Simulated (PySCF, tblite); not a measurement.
# GeH₂F₂: metal-cation adducts, NMR shifts, part 2 of 3

tblite 0.8.0 and PySCF 2.14.0. Atoms count from 0. The steps go on from the part before.

## (11) Single point (CuF2GeH2+): wB97X-D3(BJ)/def2-TZVP

Geometry: PBE0-D3(BJ)/def2-SVP.

Job settings and geometry (Å):

```
{"job": {"kind": "sp", "xc": "wB97X", "basis": "def2-TZVP", "d3": "d3bj", "grid": 2}, "charge": 1, "multiplicity": 1}
F     -1.707827     0.716834    -0.016590
Ge    -0.176846    -0.196659    -0.032333
F      0.685274     1.364873    -0.044851
H      0.013521    -0.835603     1.330260
H     -0.017984    -0.838635    -1.397673
Cu    -0.960079     2.714122    -0.029499
```

The program printed:

```text
coarse grid: 30400 points
cycle   1  E = -3917.8486647630  dE = -4.141e-01  |g| = 2.093e+00  |ddm| = 1.944e+00
cycle   2  E = -3917.3337277190  dE =  5.149e-01  |g| = 3.482e+00  |ddm| = 1.503e+00
cycle   3  E = -3918.2421571297  dE = -9.084e-01  |g| = 2.173e-01  |ddm| = 8.350e-01
cycle   4  E = -3918.2459705404  dE = -3.813e-03  |g| = 1.218e-01  |ddm| = 1.163e-01
cycle   5  E = -3918.2471694356  dE = -1.199e-03  |g| = 1.508e-02  |ddm| = 4.218e-02
cycle   6  E = -3918.2472260609  dE = -5.663e-05  |g| = 8.348e-03  |ddm| = 1.565e-02
cycle   7  E = -3918.2472432685  dE = -1.721e-05  |g| = 2.029e-03  |ddm| = 6.427e-03
cycle   8  E = -3918.2472490230  dE = -5.754e-06  |g| = 1.195e-03  |ddm| = 5.511e-03
final grid: 60032 points
cycle   9  E = -3918.2473553320  dE = -2.056e-06  |g| = 1.265e-03  |ddm| = 2.972e-03
cycle  10  E = -3918.2473558153  dE = -4.834e-07  |g| = 2.350e-03  |ddm| = 2.125e-03
cycle  11  E = -3918.2473562941  dE = -4.788e-07  |g| = 3.845e-04  |ddm| = 6.339e-04
cycle  12  E = -3918.2473567537  dE = -4.596e-07  |g| = 1.633e-04  |ddm| = 2.682e-03
cycle  13  E = -3918.2473567850  dE = -3.130e-08  |g| = 6.940e-05  |ddm| = 6.969e-04
cycle  14  E = -3918.2473567876  dE = -2.527e-09  |g| = 1.622e-05  |ddm| = 1.961e-04
converged SCF energy = -3918.2473567876
```

Wall time 14 s (1 thread of Arm Neoverse V1, shared host); peak memory 0.65 GiB.

## (12) Geometry optimisation with GFN2-xTB

This step treats F2GeH2K+, `[F][GeH2][F].[K+]`.

Job settings and geometry (Å):

```
{"job": {"kind": "relax", "xc": "GFN2-xTB", "basis": "xTB"}, "charge": 1, "multiplicity": 1}
F     -1.088800     1.237900     0.020200
Ge    -0.034100    -0.095200    -0.031200
F      1.574900     0.588200    -0.028200
H     -0.185100    -0.855600     1.284700
H     -0.233700    -0.851400    -1.316400
K     -2.602800     3.524200    -0.170900
```

The program printed:

```text
step      E/eV     max force
  0    -335.52934    2.413
  1    -335.62687    1.441
  2    -335.69519    0.362
  3    -335.70701    0.381
  4    -335.71686    0.296
  5    -335.72744    0.364
  6    -335.73850    0.382
  7    -335.74843    0.263
  8    -335.75661    0.312
  9    -335.76340    0.285
 10    -335.77349    0.349
 11    -335.78652    0.473
 12    -335.79841    0.464
 13    -335.81031    0.378
 14    -335.82618    0.485
 15    -335.84384    0.553
 16    -335.86524    0.391
 17    -335.87412    0.182
 18    -335.87620    0.127
 19    -335.87739    0.128
 20    -335.87986    0.196
 21    -335.88602    0.279
 22    -335.89554    0.296
 23    -335.90430    0.295
 24    -335.90950    0.267
 25    -335.91445    0.247
 26    -335.92005    0.398
 27    -335.93289    0.593
 28    -335.94727    0.643
 29    -335.96195    0.455
 30    -335.97430    0.217
 31    -335.98882    0.221
 32    -335.96965    0.511
 33    -335.99259    0.250
 34    -335.99440    0.255
 35    -335.99518    0.342
 36    -335.99917    0.270
 37    -336.00058    0.260
 38    -336.00513    0.158
 39    -336.00644    0.112
 40    -336.00783    0.022
 41    -336.00796    0.011
 42    -336.00798    0.010
```

Relaxation path: (not every step is listed) (the energy doesn't fall at every step)

```
step  energy from step 0 (eV)  largest force (eV/Å)
   0                   0.0000                2.4133
   1                  -0.0975                1.4408
   2                  -0.1659                0.3623
   3                  -0.1777                0.3814
   4                  -0.1875                0.2955
   5                  -0.1981                0.3641
   6                  -0.2092                0.3824
   7                  -0.2191                0.2630
   8                  -0.2273                0.3123
  10                  -0.2441                0.3492
  12                  -0.2691                0.4635
  14                  -0.2968                0.4853
  16                  -0.3359                0.3910
  18                  -0.3469                0.1271
  20                  -0.3505                0.1960
  22                  -0.3662                0.2964
  24                  -0.3802                0.2670
  26                  -0.3907                0.3975
  28                  -0.4179                0.6427
  30                  -0.4450                0.2175
  32                  -0.4403                0.5113
  34                  -0.4651                0.2553
  36                  -0.4698                0.2696
  37                  -0.4712                0.2597
  38                  -0.4758                0.1583
  39                  -0.4771                0.1118
  40                  -0.4785                0.0221
  41                  -0.4786                0.0106
  42                  -0.4786                0.0102
```

Close pairs (by a distance rule), those that changed most:

```
  bond  before (Å)  after (Å)  change (Å)
 F2–K5       5.108      2.316      -2.792
Ge1–K5       4.440      3.271      -1.170
 F0–K5       2.749      2.317      -0.432
F0–Ge1       1.701      1.792      +0.091
Ge1–F2       1.748      1.791      +0.043
Ge1–H3       1.527      1.496      -0.031
Ge1–H4       1.504      1.495      -0.009
```

The end geometry stands in the next job.

## (13) Vibrational analysis with GFN2-xTB

Job settings and geometry (Å):

```
{"job": {"kind": "ir", "xc": "GFN2-xTB", "basis": "xTB"}, "charge": 1, "multiplicity": 1}
F     -1.749832     0.742617    -0.066637
Ge    -0.207331    -0.167974    -0.029051
F      0.605523     1.427803    -0.071809
H     -0.058464    -0.662542     1.374923
H     -0.039411    -0.764484    -1.389950
K     -1.119989     2.972603    -0.059273
```

The program printed:

```text
mode    cm-1     km/mol
  1      87.7     31.53
  2     114.0     10.93
  3     120.8     12.37
  4     254.7     47.12
  5     414.8    157.58
  6     423.2      0.84
  7     438.9    145.14
  8     466.0    126.90
  9     582.1     18.90
 10     646.6     20.22
 11    1943.3     10.10
 12    2009.3    319.41
ZPE 44.868  H(298)-E 65.433  G(298)-E -38.429 kJ/mol  S 348.36 J/(mol K)
```

Which atoms move in the most intense modes:

```
cm⁻¹  km/mol                       atoms
  88    31.5   F2 34 %, F0 34 %, K5 13 %
 255    47.1  F2 43 %, F0 43 %, Ge1 13 %
 415   157.6  F0 39 %, F2 39 %, Ge1 21 %
 439   145.1  F2 40 %, F0 39 %, Ge1 19 %
 466   126.9            H4 44 %, H3 42 %
 582    18.9            H3 49 %, H4 47 %
 647    20.2            H3 50 %, H4 47 %
2009   319.4            H4 52 %, H3 46 %
```

## (14) Optimising the geometry at PBE0-D3(BJ)/def2-SVP

This step treats F2GeH2K+, `[F][GeH2][F].[K+]`.

Settings changed since step 13:

```diff
@@ -1,2 +1,2 @@
-{"job": {"kind": "ir", "xc": "GFN2-xTB", "basis": "xTB"}, "charge": 1, "multiplicity": 1}
+{"job": {"xc": "PBE0", "basis": "def2-SVP", "d3": "d3bj", "grid": 1, "kind": "geom"}, "charge": 1, "multiplicity": 1}
 F     -1.749832     0.742617    -0.066637
```

The program printed:

```text
step   0  E = -2876.60493852  max force = 0.034621
step   1  E = -2876.61641047  max force = 0.020489
step   2  E = -2876.61613197  max force = 0.030368
step   3  E = -2876.61783081  max force = 0.002408
step   4  E = -2876.61790100  max force = 0.000897
step   5  E = -2876.61791506  max force = 0.000276
optimisation converged
```

Wall time 22 s (1 thread of Arm Neoverse V1, shared host).

Along the way: (the energy doesn't fall at every step)

```
step  energy from step 0 (eV)  largest force component (eV/Å)
   0                   0.0000                          1.7803
   1                  -0.3122                          1.0536
   2                  -0.3046                          1.5616
   3                  -0.3508                          0.1238
   4                  -0.3527                          0.0461
   5                  -0.3531                          0.0142
```

Distances of close pairs at the start and the end, largest changes first:

```
  bond  before (Å)  after (Å)  change (Å)
 F0–K5       2.317      2.671      +0.353
 F2–K5       2.316      2.669      +0.353
Ge1–K5       3.271      3.565      +0.295
F0–Ge1       1.792      1.761      -0.031
Ge1–F2       1.791      1.762      -0.030
Ge1–H4       1.495      1.520      +0.024
Ge1–H3       1.496      1.520      +0.024
```

The end geometry stands in the next job.

```
                         at the end point                value
  point group (found at 0.08 Å tolerance)                  C2v
rotational constants (GHz, main isotopes)  7.755, 1.507, 1.285
```

## (15) Harmonic vibrations (F2GeH2K+): PBE0-D3(BJ)/def2-SVP

Job settings and geometry (Å):

```
{"job": {"xc": "PBE0", "basis": "def2-SVP", "d3": "d3bj", "grid": 2, "kind": "hessian"}, "charge": 1, "multiplicity": 1}
F     -1.777117     0.649062    -0.037298
Ge    -0.203189    -0.140582    -0.036078
F      0.654695     1.397977    -0.055934
H      0.008278    -0.799415     1.317343
H     -0.003054    -0.825649    -1.377893
K     -1.250520     3.267296    -0.050257
```

The program printed:

```text
coarse grid: 30200 points
cycle   1  E = -2876.4951743119  dE = -3.581e-01  |g| = 8.596e-01  |ddm| = 2.362e+00
cycle   2  E = -2876.2953079798  dE =  1.999e-01  |g| = 1.422e+00  |ddm| = 1.570e+00
cycle   3  E = -2876.6171924135  dE = -3.219e-01  |g| = 7.240e-02  |ddm| = 9.804e-01
cycle   4  E = -2876.6178041659  dE = -6.118e-04  |g| = 3.228e-02  |ddm| = 7.390e-02
cycle   5  E = -2876.6179137795  dE = -1.096e-04  |g| = 2.412e-03  |ddm| = 1.571e-02
cycle   6  E = -2876.6179150471  dE = -1.268e-06  |g| = 1.925e-04  |ddm| = 3.108e-03
final grid: 59672 points
cycle   7  E = -2876.6181766669  dE = -1.621e-06  |g| = 6.147e-04  |ddm| = 1.839e-03
cycle   8  E = -2876.6181766033  dE =  6.359e-08  |g| = 8.838e-04  |ddm| = 9.154e-04
cycle   9  E = -2876.6181767309  dE = -1.276e-07  |g| = 5.885e-05  |ddm| = 5.817e-04
cycle  10  E = -2876.6181767313  dE = -3.770e-10  |g| = 3.156e-05  |ddm| = 4.638e-05
cycle  11  E = -2876.6181767314  dE = -1.291e-10  |g| = 8.571e-06  |ddm| = 2.211e-05
cycle  12  E = -2876.6181767314  dE =  0.000e+00  |g| = 2.956e-06  |ddm| = 6.707e-06
converged SCF energy = -2876.6181767314

mode    cm-1
  1      97.3
  2     109.9
  3     141.3
  4     296.7
  5     586.8
  6     600.4
  7     661.6
  8     688.3
  9     793.1
 10     845.8
 11    2249.4
 12    2288.2
ZPE 55.978  H(298)-E 74.451  G(298)-E -24.713 kJ/mol  S 332.60 J/(mol K)
```

It took 80 s on 1 thread of Arm Neoverse V1, shared host; peak memory 1.4 GiB.

Zero-point energy 55.98 kJ/mol (xTB gave 44.87).

## (16) Single point (F2GeH2K+): wB97X-D3(BJ)/def2-TZVP

Geometry: PBE0-D3(BJ)/def2-SVP.

Job settings and geometry (Å):

```
{"job": {"kind": "sp", "xc": "wB97X", "basis": "def2-TZVP", "d3": "d3bj", "grid": 2}, "charge": 1, "multiplicity": 1}
F     -1.777117     0.649062    -0.037298
Ge    -0.203189    -0.140582    -0.036078
F      0.654695     1.397977    -0.055934
H      0.008278    -0.799415     1.317343
H     -0.003054    -0.825649    -1.377893
K     -1.250520     3.267296    -0.050257
```

The program printed:

```text
coarse grid: 30200 points
cycle   1  E = -2877.6544721720  dE = -4.430e-01  |g| = 1.023e+00  |ddm| = 1.814e+00
cycle   2  E = -2877.6187722748  dE =  3.570e-02  |g| = 1.264e+00  |ddm| = 9.461e-01
cycle   3  E = -2877.7988092515  dE = -1.800e-01  |g| = 5.498e-02  |ddm| = 4.662e-01
cycle   4  E = -2877.7991791149  dE = -3.699e-04  |g| = 3.305e-02  |ddm| = 4.523e-02
cycle   5  E = -2877.7993042240  dE = -1.251e-04  |g| = 5.425e-03  |ddm| = 1.788e-02
cycle   6  E = -2877.7993112033  dE = -6.979e-06  |g| = 8.712e-04  |ddm| = 5.693e-03
final grid: 59672 points
cycle   7  E = -2877.7994998717  dE = -9.459e-06  |g| = 9.860e-04  |ddm| = 2.623e-03
cycle   8  E = -2877.7994999317  dE = -6.004e-08  |g| = 7.397e-04  |ddm| = 6.221e-04
cycle   9  E = -2877.7994999915  dE = -5.976e-08  |g| = 2.126e-04  |ddm| = 3.325e-04
cycle  10  E = -2877.7994999981  dE = -6.556e-09  |g| = 1.783e-05  |ddm| = 1.050e-04
converged SCF energy = -2877.7994999981
```

Wall time 6.5 s (1 thread of Arm Neoverse V1, shared host); peak memory 0.61 GiB.

## (17) Relaxing the molecule with GFN2-xTB

This step treats F₂GeH₂Li+, `[F][GeH2][F].[Li+]`.

Job settings and geometry (Å):

```
{"job": {"kind": "relax", "xc": "GFN2-xTB", "basis": "xTB"}, "charge": 1, "multiplicity": 1}
F     -1.088800     1.237900     0.020200
Ge    -0.034100    -0.095200    -0.031200
F      1.574900     0.588200    -0.028200
H     -0.185100    -0.855600     1.284700
H     -0.233700    -0.851400    -1.316400
Li    -2.173900     2.865900    -0.116800
```

The program printed:

```text
step      E/eV     max force
  0    -336.83973    3.014
  1    -337.02548    1.787
  2    -337.19068    0.597
  3    -337.23728    0.532
  4    -337.25694    0.404
  5    -337.26808    0.344
  6    -337.28153    0.405
  7    -337.29137    0.306
  8    -337.29778    0.278
  9    -337.30606    0.288
 10    -337.31630    0.308
 11    -337.32292    0.222
 12    -337.32502    0.104
 13    -337.32568    0.097
 14    -337.32667    0.113
 15    -337.32844    0.221
 16    -337.33111    0.282
 17    -337.33361    0.223
 18    -337.33537    0.122
 19    -337.33661    0.118
 20    -337.33795    0.192
 21    -337.34043    0.276
 22    -337.34406    0.284
 23    -337.34788    0.175
 24    -337.34990    0.117
 25    -337.35123    0.126
 26    -337.35330    0.144
 27    -337.35522    0.136
 28    -337.35659    0.073
 29    -337.35718    0.074
 30    -337.35744    0.052
 31    -337.35754    0.032
 32    -337.35766    0.019
 33    -337.35770    0.023
 34    -337.35776    0.027
 35    -337.35783    0.028
 36    -337.35790    0.021
 37    -337.35793    0.011
 38    -337.35795    0.007
```

Step by step: (not every step is listed)

```
step  energy from step 0 (eV)  largest force (eV/Å)
   0                   0.0000                3.0137
   1                  -0.1858                1.7870
   2                  -0.3510                0.5972
   3                  -0.3976                0.5320
   4                  -0.4172                0.4036
   5                  -0.4284                0.3439
   6                  -0.4418                0.4047
   7                  -0.4516                0.3062
   8                  -0.4581                0.2781
  10                  -0.4766                0.3077
  12                  -0.4853                0.1044
  14                  -0.4869                0.1130
  16                  -0.4914                0.2820
  18                  -0.4956                0.1218
  20                  -0.4982                0.1923
  22                  -0.5043                0.2842
  24                  -0.5102                0.1170
  26                  -0.5136                0.1441
  28                  -0.5169                0.0733
  30                  -0.5177                0.0517
  32                  -0.5179                0.0193
  33                  -0.5180                0.0228
  34                  -0.5180                0.0275
  35                  -0.5181                0.0277
  36                  -0.5182                0.0215
  37                  -0.5182                0.0110
  38                  -0.5182                0.0073
```

Distances of close pairs at the start and the end, largest changes first:

```
  bond  before (Å)  after (Å)  change (Å)
F0–Li5       1.961      1.680      -0.281
F0–Ge1       1.701      1.930      +0.230
Ge1–F2       1.748      1.716      -0.032
Ge1–H3       1.527      1.497      -0.030
Ge1–H4       1.504      1.498      -0.007
```

The end geometry stands in the next job.

## (18) Infrared spectrum with GFN2-xTB

Job settings and geometry (Å):

```
{"job": {"kind": "ir", "xc": "GFN2-xTB", "basis": "xTB"}, "charge": 1, "multiplicity": 1}
F     -1.339696     1.124736    -0.047533
Ge    -0.015680    -0.279863    -0.025469
F      1.217858     0.912366    -0.049101
H     -0.174494    -0.788809     1.373667
H     -0.170554    -0.852700    -1.400523
Li    -1.658058     2.774048    -0.038698
```

The program printed:

```text
mode    cm-1     km/mol
  1      56.6     82.38
  2     123.1    102.60
  3     207.7     23.55
  4     298.1     86.01
  5     415.9     12.98
  6     469.9     96.31
  7     518.2    126.10
  8     547.8    217.19
  9     593.1     84.74
 10     641.8      6.67
 11    1937.0      9.60
 12    2011.2    287.05
ZPE 46.776  H(298)-E 66.487  G(298)-E -32.534 kJ/mol  S 332.12 J/(mol K)
```

Which atoms move in the most intense modes:

```
cm⁻¹  km/mol                                atoms
  57    82.4                    Li5 61 %, F2 29 %
 123   102.6                    Li5 45 %, F0 42 %
 298    86.0          F0 62 %, Ge1 23 %, Li5 15 %
 470    96.3                     H4 44 %, H3 43 %
 518   126.1                    F2 76 %, Ge1 21 %
 548   217.2  Li5 45 %, H3 20 %, H4 19 %, F0 13 %
 593    84.7  H3 31 %, H4 30 %, Li5 22 %, F0 16 %
2011   287.1                     H3 51 %, H4 47 %
```

## (19) Optimising the geometry at PBE0-D3(BJ)/def2-SVP

This step treats F₂GeH₂Li+, `[F][GeH2][F].[Li+]`.

Settings changed since step 18:

```diff
@@ -1,2 +1,2 @@
-{"job": {"kind": "ir", "xc": "GFN2-xTB", "basis": "xTB"}, "charge": 1, "multiplicity": 1}
+{"job": {"xc": "PBE0", "basis": "def2-SVP", "d3": "d3bj", "grid": 1, "kind": "geom"}, "charge": 1, "multiplicity": 1}
 F     -1.339696     1.124736    -0.047533
```

The program printed:

```text
step   0  E = -2284.39333972  max force = 0.039454
step   1  E = -2284.39446320  max force = 0.036649
step   2  E = -2284.39855934  max force = 0.005355
step   3  E = -2284.39873444  max force = 0.003134
step   4  E = -2284.39882981  max force = 0.001655
step   5  E = -2284.39885293  max force = 0.000615
step   6  E = -2284.39886147  max force = 0.000503
step   7  E = -2284.39888240  max force = 0.000845
step   8  E = -2284.39889039  max force = 0.001128
step   9  E = -2284.39889364  max force = 0.001393
step  10  E = -2284.39891242  max force = 0.001013
step  11  E = -2284.39893086  max force = 0.000453
step  12  E = -2284.39894951  max force = 0.000321
step  13  E = -2284.39898508  max force = 0.000378
step  14  E = -2284.39903890  max force = 0.000311
step  15  E = -2284.39906261  max force = 0.000271
step  16  E = -2284.39905941  max force = 0.000157
step  17  E = -2284.39906116  max force = 0.000140
optimisation converged
```

It took 38 s on 1 thread of Arm Neoverse V1, shared host.

The steps of the relaxation:

```
step  energy from step 0 (eV)  largest force component (eV/Å)
   0                   0.0000                          2.0288
   1                  -0.0306                          1.8846
   2                  -0.1420                          0.2754
   3                  -0.1468                          0.1612
   4                  -0.1494                          0.0851
   5                  -0.1500                          0.0316
   6                  -0.1503                          0.0259
   7                  -0.1508                          0.0435
   8                  -0.1510                          0.0580
   9                  -0.1511                          0.0716
  10                  -0.1516                          0.0521
  11                  -0.1521                          0.0233
  12                  -0.1527                          0.0165
  13                  -0.1536                          0.0194
  14                  -0.1551                          0.0160
  15                  -0.1557                          0.0139
  16                  -0.1556                          0.0081
  17                  -0.1557                          0.0072
```

Close pairs (by a distance rule), those that changed most:

```
  bond  before (Å)  after (Å)  change (Å)
F0–Ge1       1.930      1.828      -0.102
F0–Li5       1.680      1.720      +0.040
Ge1–H3       1.497      1.519      +0.022
Ge1–H4       1.498      1.519      +0.022
Ge1–F2       1.716      1.714      -0.002
```

The next job starts from the end point, and lists it.

```
                         at the end point                value
  point group (found at 0.08 Å tolerance)                   Cs
rotational constants (GHz, main isotopes)  9.921, 3.965, 2.955
```

## (20) Harmonic vibrations (F₂GeH₂Li+): PBE0-D3(BJ)/def2-SVP

Job settings and geometry (Å):

```
{"job": {"xc": "PBE0", "basis": "def2-SVP", "d3": "d3bj", "grid": 2, "kind": "hessian"}, "charge": 1, "multiplicity": 1}
F     -1.288177     1.107159    -0.038824
Ge     0.037351    -0.151409    -0.018880
F      1.361294     0.937179    -0.012228
H     -0.127627    -0.824396     1.333064
H     -0.099442    -0.837242    -1.367627
Li    -2.026229     2.659585    -0.083248
```

The program printed:

```text
coarse grid: 28048 points
cycle   1  E = -2284.2746891471  dE = -3.193e-01  |g| = 8.661e-01  |ddm| = 2.246e+00
cycle   2  E = -2284.0677822205  dE =  2.069e-01  |g| = 1.440e+00  |ddm| = 1.609e+00
cycle   3  E = -2284.3971394039  dE = -3.294e-01  |g| = 1.112e-01  |ddm| = 1.025e+00
cycle   4  E = -2284.3987363112  dE = -1.597e-03  |g| = 4.610e-02  |ddm| = 1.029e-01
cycle   5  E = -2284.3990309314  dE = -2.946e-04  |g| = 1.415e-02  |ddm| = 3.303e-02
cycle   6  E = -2284.3990606767  dE = -2.975e-05  |g| = 1.662e-03  |ddm| = 9.600e-03
cycle   7  E = -2284.3990611518  dE = -4.751e-07  |g| = 1.536e-04  |ddm| = 1.464e-03
final grid: 57840 points
cycle   8  E = -2284.3989817773  dE = -6.405e-08  |g| = 1.504e-04  |ddm| = 4.694e-04
cycle   9  E = -2284.3989817764  dE =  9.136e-10  |g| = 1.656e-04  |ddm| = 1.735e-04
cycle  10  E = -2284.3989817802  dE = -3.837e-09  |g| = 3.696e-05  |ddm| = 1.181e-04
cycle  11  E = -2284.3989817804  dE = -2.060e-10  |g| = 7.996e-06  |ddm| = 2.552e-05
cycle  12  E = -2284.3989817804  dE = -1.728e-11  |g| = 1.694e-06  |ddm| = 5.652e-06
converged SCF energy = -2284.3989817804

mode    cm-1
  1      63.6
  2     119.0
  3     252.2
  4     477.1
  5     589.3
  6     608.3
  7     668.4
  8     764.4
  9     811.8
 10     844.4
 11    2252.9
 12    2293.1
ZPE 58.285  H(298)-E 75.839  G(298)-E -19.546 kJ/mol  S 319.92 J/(mol K)
```

Wall time 46 s (1 thread of Arm Neoverse V1, shared host); peak memory 1.1 GiB.

Zero-point energy 58.28 kJ/mol (xTB gave 46.78).

(Continued in part 3 of 3.)
